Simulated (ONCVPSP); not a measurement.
# An ONCV potential for Ge, from input to tests

Aim: build the potential from the settings below, then test how well it stands in for the atom: other configurations, scattering, ghost states and the plane-wave cutoff that it needs.

The numbers are computed with ONCVPSP 4.0.1.1 (patched build) (PBE, scalar-relativistic, spin-unpolarised reference atom).

## (1) The atom and the settings

Typed settings, in words:

| Quantity | Value |
| --- | --- |
| element | germanium (Ge, Z = 32) |
| type | optimised norm-conserving Vanderbilt (ONCV) |
| frozen core | [Ne] |
| valence charge | 22 |
| reference configuration | 3s2 3p6 3d10 4s2 4p1.75 (charge +0.25) |
| partial waves | 3s+4s: rc 1.00 bohr, ncon 4, nbas 8, qcut 14.7 1/bohr, 2 projectors; 3p+4p: rc 1.20 bohr, ncon 5, nbas 9, qcut 9 1/bohr, 2 projectors; 3d: rc 0.90 bohr, ncon 4, nbas 9, qcut 18 1/bohr, 3 projectors, debl 1.4 Ha |
| local potential | polynomial inside 0.60 bohr (lpopt 4, dvloc0 1 Ha) |
| core correction | not asked for |

The nodes and maxima of the atom's own shells, from an earlier all-electron run, set the scale for the radii.

All-electron outer shells of the reference configuration (PBE, scalar-relativistic, ld1.x):

```csv
shell,level (eV),outermost node (bohr),outermost maximum (bohr)
2s,-1373.84,0.06,0.18
2p,-1200.76,–,0.14
3s,-170.53,0.26,0.54
3p,-117.66,0.23,0.54
3d,-31.35,–,0.50
4s,-13.61,0.77,1.73
4p,-5.59,0.82,2.19
```

## (2) Generation

Ge.dat

```
# ATOM AND REFERENCE CONFIGURATION
# atsym  z   nc   nv     iexc    psfile
  Ge 32.00    3    5        4      upf
#
#   n    l    f
    1    0    2.00
    2    0    2.00
    2    1    6.00
    3    0    2.00
    3    1    6.00
    3    2   10.00
    4    0    2.00
    4    1    1.75
#
# PSEUDOPOTENTIAL AND OPTIMIZATION
# lmax
    2
#
#   l,   rc,      ep,       ncon, nbas, qcut
    0    1.00    0.00    4    8   14.70
    1    1.20    0.00    5    9    9.00
    2    0.90    0.00    4    9   18.00
#
# LOCAL POTENTIAL
# lloc, lpopt,  rc(5),   dvloc0
    4    4    0.60    1.00
#
# VANDERBILT-KLEINMAN-BYLANDER PROJECTORs
# l, nproj, debl
    0    2    1.60
    1    2    1.30
    2    3    1.40
#
# MODEL CORE CHARGE
# icmod, fcfact, rcfact
    0    0.00    0.00
#
# LOG DERIVATIVE ANALYSIS
# epsh1, epsh2, depsh
   -8.00    5.00    0.04
#
# OUTPUT GRID
# rlmax, drl
    6.00    0.01
#
# TEST CONFIGURATIONS
# ncnf
    4
# nvcnf
#   n    l    f
    5
    3    0    2.00
    3    1    6.00
    3    2   10.00
    4    0    2.00
    4    1    2.00
#
    5
    3    0    2.00
    3    1    6.00
    3    2   10.00
    4    0    2.00
    4    1    1.00
#
    5
    3    0    2.00
    3    1    6.00
    3    2   10.00
    4    0    2.00
    4    1    0.00
#
    5
    3    0    2.00
    3    1    6.00
    3    2   10.00
    4    0    1.00
    4    1    2.00
#
```

Command:

```
$ oncvpsp.x < Ge.dat > Ge.out
```

The output, Ge.out (without the consistency checks and plot data):

```text
ONCVPSP  (Optimized Norm-Conservinng Vanderbilt PSeudopotential)
scalar-relativistic version 4.0.1.1, modified

#   n    l    f        energy (Ha)
    1    0    2.00    -4.0289121E+02
    2    0    2.00    -5.0487595E+01
    2    1    6.00    -4.4126971E+01
    3    0    2.00    -6.2669668E+00
    3    1    6.00    -4.3240235E+00
    3    2   10.00    -1.1521171E+00
    4    0    2.00    -5.0015417E-01
    4    1    1.75    -2.0533131E-01

Reference configufation results
  iterations    26
  all-electron total energy (Ha)   -2.09878969D+03

Begin loop to  construct optimized pseudo wave functions
and semi-local pseudopoentials for all angular momenta

Calculating optimized projector #   1

 for l=   0

    Fraction of norm inside rc  0.931461
    Optimizing pswf for qcut=  14.70 a_B^-1,  ecut= 108.04 Ha
    Residual kinetic energy error=  8.00D-08 Ha

    Energy error per electron        Cutoff
         Ha          eV             Ha
         0.01000     0.27211       53.06
         0.00100     0.02721       68.35
         0.00010     0.00272       80.60
         0.00001     0.00027       90.59

Calculating optimized projector #   2

 for l=   0

    Fraction of norm inside rc  0.046798
    Optimizing pswf for qcut=  14.70 a_B^-1,  ecut= 108.04 Ha
    Residual kinetic energy error=  6.07D-08 Ha

    Energy error per electron        Cutoff
         Ha          eV             Ha
         0.01000     0.27211       40.28
         0.00100     0.02721       60.73
         0.00010     0.00272       75.93
         0.00001     0.00027       88.26

Calculating optimized projector #   1

 for l=   1

    Fraction of norm inside rc  0.964727
    Optimizing pswf for qcut=   9.01 a_B^-1,  ecut=  40.60 Ha
    Residual kinetic energy error=  3.12D-03 Ha

    Energy error per electron        Cutoff
         Ha          eV             Ha
         0.01000     0.27211       36.44
         0.00100     0.02721       68.76
         0.00010     0.00272      170.16
         0.00001     0.00027      192.72

Calculating optimized projector #   2

 for l=   1

    Fraction of norm inside rc  0.038348
    Optimizing pswf for qcut=   9.01 a_B^-1,  ecut=  40.60 Ha
    Residual kinetic energy error=  4.85D-04 Ha

    Energy error per electron        Cutoff
         Ha          eV             Ha
         0.01000     0.27211       28.20
         0.00100     0.02721       37.97
         0.00010     0.00272       60.38
         0.00001     0.00027      127.96

   Wellstate for l =  2  n =  4
     eigenvalue =   0.2479
     asymptotic potential =   0.7479
     half-point radius =  5.3590

   Wellstate for l =  2  n =  5
     eigenvalue =   1.6479
     asymptotic potential =   2.1479
     half-point radius =  3.5567

Calculating optimized projector #   1

 for l=   2

    Fraction of norm inside rc  0.736577
    Optimizing pswf for qcut=  17.99 a_B^-1,  ecut= 161.80 Ha
    Residual kinetic energy error=  1.96D-06 Ha

    Energy error per electron        Cutoff
         Ha          eV             Ha
         0.01000     0.27211      107.83
         0.00100     0.02721      126.62
         0.00010     0.00272      141.21
         0.00001     0.00027      152.94

Calculating optimized projector #   2

 for l=   2

    Fraction of norm inside rc  0.023324
    Optimizing pswf for qcut=  17.99 a_B^-1,  ecut= 161.80 Ha
    Residual kinetic energy error=  1.68D-07 Ha

    Energy error per electron        Cutoff
         Ha          eV             Ha
         0.01000     0.27211       77.11
         0.00100     0.02721      103.64
         0.00010     0.00272      124.43
         0.00001     0.00027      140.54

Calculating optimized projector #   3

 for l=   2

    Fraction of norm inside rc  0.036467
    Optimizing pswf for qcut=  17.99 a_B^-1,  ecut= 161.80 Ha
    Residual kinetic energy error=  7.87D-07 Ha

    Energy error per electron        Cutoff
         Ha          eV             Ha
         0.01000     0.27211       89.22
         0.00100     0.02721      113.76
         0.00010     0.00272      133.67
         0.00001     0.00027      148.14

Construct Vanderbilt / Kleinmman-Bylander projectors

B matrix Hermiticity error, ll=   0
   1   2    1.0349E-03

  Orthonormal projector coefficients  2.5658E+01  4.7983E+00

B matrix Hermiticity error, ll=   1
   1   2    4.7913E-04

  Orthonormal projector coefficients  9.7340E+00 -4.6767E+00

B matrix Hermiticity error, ll=   2
   1   2    1.3118E-04
   1   3   -3.5904E-04
   2   3    3.7465E-05

  Orthonormal projector coefficients -3.0250E+01 -1.2566E+01 -2.7325E+00

Pseudoatom total energy -290.613524

Diagnostic tests using Vanderbilt-Kleinman-Bylander pseudopotentials
  1 or more projectors used as specified by nproj input data

   l    rcore       rmatch      e in        delta e   norm test  slope test

   0   1.0001943   1.0305623  -6.2669668   0.0000152   1.0003046   1.0002920
   0   1.0001943   1.0305623  -0.5001542   0.0000216   1.0000884   1.0000709

   1   1.2039869   1.2405425  -4.3240235  -0.0000160   1.0002859   1.0002744
   1   1.2039869   1.2405425  -0.2053313   0.0000090   1.0000557   1.0000520

   2   0.9034803   0.9309119  -1.1521171  -0.0000511   1.0002259   1.0002369
   2   0.9034803   0.9309119   0.2478829  -0.0000389   1.0004010   1.0004010
   2   0.9034803   0.9309119   1.6478829  -0.0000155   1.0004942   1.0004942

 Testing for bound ghosts
   n   l    E NL Schr. Eq   E Basis Diag.   E Cutoff

   1   0       -6.266952       -6.266946    263.81
   2   0       -0.500133       -0.281130    263.81

   2   1       -4.324039       -4.324036    274.02
   3   1       -0.205322       -0.025933    274.02

   3   2       -1.152168       -1.145883    679.06

 Testing for highly-localized positive-energy ghosts
       l    <radius>/rc     E Basis Diag.   E Cutoff

Test configuration 0

   n   l     f        eae           eps        diff
   1   0  2.0000 -402.89120595
   2   0  2.0000  -50.48759469
   2   1  6.0000  -44.12697097
   3   0  2.0000   -6.26696681   -6.26695157    1.52D-05
   3   1  6.0000   -4.32402350   -4.32403950   -1.60D-05
   3   2 10.0000   -1.15211709   -1.15216821   -5.11D-05
   4   0  2.0000   -0.50015417   -0.50013257    2.16D-05
   4   1  1.7500   -0.20533131   -0.20532228    9.03D-06

    Total energies and differences
      AE_ref= -2.09878969D+03  AE_tst= -2.09878969D+03  dif=  0.00D+00
      PS_ref= -2.90613524D+02  PS_tst= -2.90613524D+02  dif=  4.09D-12
      PSP excitation error= -4.09D-12

Test configuration 1

   n   l     f        eae           eps        diff
   1   0  2.0000 -402.81570560
   2   0  2.0000  -50.41248757
   2   1  6.0000  -44.05181077
   3   0  2.0000   -6.19192659   -6.19192555    1.03D-06
   3   1  6.0000   -4.24897334   -4.24900337   -3.00D-05
   3   2 10.0000   -1.07715362   -1.07720749   -5.39D-05
   4   0  2.0000   -0.43112376   -0.43110365    2.01D-05
   4   1  2.0000   -0.14315416   -0.14314679    7.37D-06

    Total energies and differences
      AE_ref= -2.09878969D+03  AE_tst= -2.09883316D+03  dif= -4.35D-02
      PS_ref= -2.90613524D+02  PS_tst= -2.90656997D+02  dif= -4.35D-02
      PSP excitation error=  3.69D-06

Test configuration 2

   n   l     f        eae           eps        diff
   1   0  2.0000 -403.15060002
   2   0  2.0000  -50.74465659
   2   1  6.0000  -44.38432619
   3   0  2.0000   -6.52362329   -6.52354507    7.82D-05
   3   1  6.0000   -4.58069972   -4.58065042    4.93D-05
   3   2 10.0000   -1.40818962   -1.40823974   -5.01D-05
   4   0  2.0000   -0.72980429   -0.72977689    2.74D-05
   4   1  1.0000   -0.41315242   -0.41313666    1.58D-05

    Total energies and differences
      AE_ref= -2.09878969D+03  AE_tst= -2.09855959D+03  dif=  2.30D-01
      PS_ref= -2.90613524D+02  PS_tst= -2.90383402D+02  dif=  2.30D-01
      PSP excitation error= -2.14D-05

Test configuration 3

   n   l     f        eae           eps        diff
   1   0  2.0000 -403.55957955
   2   0  2.0000  -51.14734444
   2   1  6.0000  -44.78776752
   3   0  2.0000   -6.92516083   -6.92494544    2.15D-04
   3   1  6.0000   -4.98220147   -4.98200235    1.99D-04
   3   2 10.0000   -1.80786425   -1.80793318   -6.89D-05
   4   0  2.0000   -1.07491036   -1.07486739    4.30D-05

    Total energies and differences
      AE_ref= -2.09878969D+03  AE_tst= -2.09799220D+03  dif=  7.97D-01
      PS_ref= -2.90613524D+02  PS_tst= -2.89815965D+02  dif=  7.98D-01
      PSP excitation error= -7.49D-05

Test configuration 4

   n   l     f        eae           eps        diff
   1   0  2.0000 -403.21702464
   2   0  2.0000  -50.80837881
   2   1  6.0000  -44.44803262
   3   0  2.0000   -6.58942677   -6.58945707   -3.03D-05
   3   1  6.0000   -4.64628796   -4.64642713   -1.39D-04
   3   2 10.0000   -1.47187159   -1.47214738   -2.76D-04
   4   0  1.0000   -0.76580823   -0.76577302    3.52D-05
   4   1  2.0000   -0.44188817   -0.44187324    1.49D-05

    Total energies and differences
      AE_ref= -2.09878969D+03  AE_tst= -2.09823926D+03  dif=  5.50D-01
      PS_ref= -2.90613524D+02  PS_tst= -2.90063065D+02  dif=  5.50D-01
      PSP excitation error= -2.98D-05
```

Wall time 4.2 s (1 thread of AMD EPYC 9R45, shared host).

All-electron and pseudo partial waves u(r) = r·R(r), from the program's wave files:

```tsv
r (bohr)	3d AE	3d PS	3p AE	3p PS
0.060	0.0524	0.0115	-0.5058	0.0377
0.120	0.2406	0.0845	-0.7060	0.1467
0.180	0.4897	0.2498	-0.4128	0.3148
0.240	0.7260	0.4940	0.0792	0.5221
0.300	0.9131	0.7676	0.5579	0.7430
0.360	1.0428	1.0094	0.9305	0.9514
0.420	1.1187	1.1738	1.1753	1.1260
0.480	1.1498	1.2453	1.3043	1.2526
0.540	1.1471	1.2393	1.3436	1.3247
0.600	1.1206	1.1851	1.3194	1.3409
0.660	1.0781	1.1118	1.2531	1.3038
0.720	1.0256	1.0381	1.1624	1.2225
0.780	0.9676	0.9702	1.0593	1.1111
0.840	0.9071	0.9071	0.9526	0.9871
0.900	0.8463	0.8461	0.8477	0.8653
0.960	0.7866	0.7864	0.7482	0.7546
1.020	0.7290	0.7288	0.6560	0.6574
1.080	0.6740	0.6739	0.5720	0.5720
1.140	0.6221	0.6219	0.4965	0.4964
1.200	0.5732	0.5731	0.4294	0.4293
1.260	0.5276	0.5275	0.3702	0.3701
1.320	0.4852	0.4851	0.3183	0.3182
1.380	0.4458	0.4457	0.2730	0.2730
1.440	0.4094	0.4093	0.2337	0.2337
1.500	0.3758	0.3757	0.1998	0.1998
1.560	0.3448	0.3447	0.1705	0.1705
```

## (3) Transferability, from the output's test configurations

Energies count from the reference configuration 3s2 3p6 3d10 4s2 4p1.75; the error is all-electron less pseudo.

| valence configuration | charge | ΔE all-electron (eV) | error AE − PS (meV) |
| --- | --- | --- | --- |
| 3s2 3p6 3d10 4s2 4p2 | 0 | -1.183 | +0.1 |
| 3s2 3p6 3d10 4s2 4p1 | +1 | 6.261 | -0.6 |
| 3s2 3p6 3d10 4s2 4p0 | +2 | 21.701 | -2.0 |
| 3s2 3p6 3d10 4s1 4p2 | +1 | 14.978 | -0.8 |

## (4) Scattering by logarithmic derivatives

Taken from the files of the generation run. The phase is arctan(r·R′/R) of the radial function R, unwrapped, with energies in Ha. A pole is an energy at which the radial function vanishes at the test radius. The pseudo phase is shifted by a multiple of π to meet the all-electron one at the reference energy. Levels narrower than the energy grid can be missing from the poles. The last column is the largest difference on the grid between −0.5 and +0.5 Ha.

```tsv
channel	radius (bohr)	reference (Ha)	poles AE	poles PS	window around the reference with phases within 0.05 rad (Ha)	largest difference near zero (rad)
s	1.01	-0.50	-5.01	-5.01	the whole range	0.000
p	1.22	-0.21	-3.85	-3.85	the whole range	0.000
d	0.91	-1.15	1.09	1.09	the whole range	0.000
```

Phases (rad) along the scan:

```tsv
E (Ha)	s AE	s PS	d AE	d PS
-7.96	0.214	0.214	1.145	1.145
-7.24	-0.673	-0.673	1.105	1.105
-6.52	-1.207	-1.207	1.053	1.053
-5.80	-1.438	-1.438	0.983	0.983
-5.08	-1.561	-1.561	0.881	0.881
-4.36	-1.642	-1.643	0.723	0.723
-3.64	-1.705	-1.705	0.457	0.457
-2.92	-1.758	-1.758	0.008	0.008
-2.20	-1.810	-1.810	-0.558	-0.558
-1.48	-1.864	-1.864	-0.992	-0.992
-0.76	-1.925	-1.925	-1.251	-1.251
-0.04	-1.998	-1.998	-1.411	-1.411
0.68	-2.093	-2.093	-1.521	-1.521
1.40	-2.222	-2.222	-1.605	-1.605
2.12	-2.408	-2.408	-1.676	-1.676
2.84	-2.684	-2.684	-1.743	-1.743
3.56	-3.061	-3.062	-1.811	-1.811
4.28	-3.473	-3.474	-1.886	-1.886
5.00	-3.808	-3.810	-1.976	-1.976
```

## (5) Plane-wave cutoff and ghosts

Read off the output, the cutoffs (Ha) at which the residual kinetic energy of the hardest occupied pseudo-wave falls to 1 and 0.1 mHa per electron: 127 Ha and 170 Ha.

The program's own ghost test: no bound ghost flagged; no localised positive-energy state flagged.

Cutoff (Ha) at which the first wave of each channel reaches a given error (Ha per electron):

```tsv
error	s	p	d
1.0e-02	53.1	36.4	107.8
3.2e-03	61.2	40.6	117.6
1.0e-03	68.3	68.8	126.6
3.2e-04	74.5	149.6	134.4
1.0e-04	80.6	170.2	141.2
3.2e-05	85.8	182.5	146.8
1.0e-05	90.6	192.7	152.9
```

## (6) Summary of results

| quantity | value |
| --- | --- |
| cutoffs for 1 and 0.1 mHa per electron, occupied waves | 127 Ha and 170 Ha |
| bound ghosts | none found |
| GHOST(+) flags | none at low energy |
| largest test error (AE − PS) | -2.0 meV, for 3s2 3p6 3d10 4s2 4p0 |
| largest phase difference near zero energy, channels read | 0.000 rad |

In words: By total energies transferability is very good: the largest error is 2.0 meV on 21.7 eV, for 3s2 3p6 3d10 4s2 4p0. It counts as very hard, with 127 Ha needed at the looser tolerance. At the looser tolerance the 3d wave is the slowest; 3p needs 69 Ha. It is free of bound ghosts as far as tested. Near zero energy the phases of the channels with partial waves agree within 0.001 rad.
